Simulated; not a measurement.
Consider an atomisation energy of BFH2Se, SMILES FB[SeH] (unnamed code through its Python package).

`tae.py`:
```python
# -*- coding: utf-8 -*-
"""Atomisation energy of BFH2Se at the given geometry."""

from collections import Counter

import dft as az
from ase import Atoms


def total_energy(molecule, charge=0, unpaired=0):
    calc = (
        molecule.calculation()
        .basis(gaussian="6-31G*")  # the orbital basis, by name
        .functional("hf")
        .accuracy("high")
    )
    if charge:
        calc = calc.charge(charge)
    if unpaired:
        calc = calc.spin("collinear", total=unpaired)
    report = calc.run().report
    if report["published_state_doubts"]:
        print("  doubts:", report["published_state_doubts"])
    return report["free_energy_ev"]


def main():
    atoms = Atoms(["F", "B", "Se", "H", "H"], positions=[
        (-0.5697, -1.2363, 1.18),
        (-0.2761, -0.5722, -0.0894),
        (1.2971, 0.6429, -0.2179),
        (-0.8603, -0.7548, -1.0503),
        (0.4589, 1.8468, 0.1362),
    ])
    mol = az.Crystal.molecule_from_ase(atoms)

    # Hund ground states
    unpaired = {"F": 1, "B": 1, "Se": 2, "H": 1}
    counts = Counter(site.symbol for site in mol.cartesian_sites)
    atom_energy = {s: total_energy(az.Crystal.molecule().atom(s, (0, 0, 0)), 0, unpaired[s]) for s in counts}
    whole = total_energy(mol, 0, 0)
    for s, e in atom_energy.items():
        print(f"{s:2s} x{counts[s]}  {e:14.5f} eV")
    print(f"BFH2Se: {whole:.5f} eV")
    split = sum(counts[s] * e for s, e in atom_energy.items()) - whole
    print(f"atomisation energy (no zero-point term): {23.060548 * split:.1f} kcal/mol, {split / sum(counts.values()):.3f} eV an atom")


if __name__ == "__main__":
    main()
```

What does it cost to take this molecule apart into atoms?

282.8 kcal/mol from the electronic energies, without the zero-point term.

The output:

```console
$ python tae.py
F  x1     -2703.85822 eV
B  x1      -667.27863 eV
Se x1    -65294.44999 eV
H  x2       -13.55761 eV
BFH2Se: -68704.96384 eV
atomisation energy (no zero-point term): 282.8 kcal/mol, 2.452 eV an atom
```

Notes:
- These settings explore the input space; basis and method may be short of convergence.
- The geometry is a force-field or estimated start, not a minimum of this method, and the basis set is short of its limit. All parts are taken at fixed geometry, without zero-point energy.
- Hartree-Fock leaves correlation out, so bond, atomisation and ionisation energies come out well too low.
- The spin-orbit lowering of heavy atoms is left out.
- Finished in 2.5 s on 1 thread of Arm Neoverse V1 (shared host), peak memory 0.23 GiB.
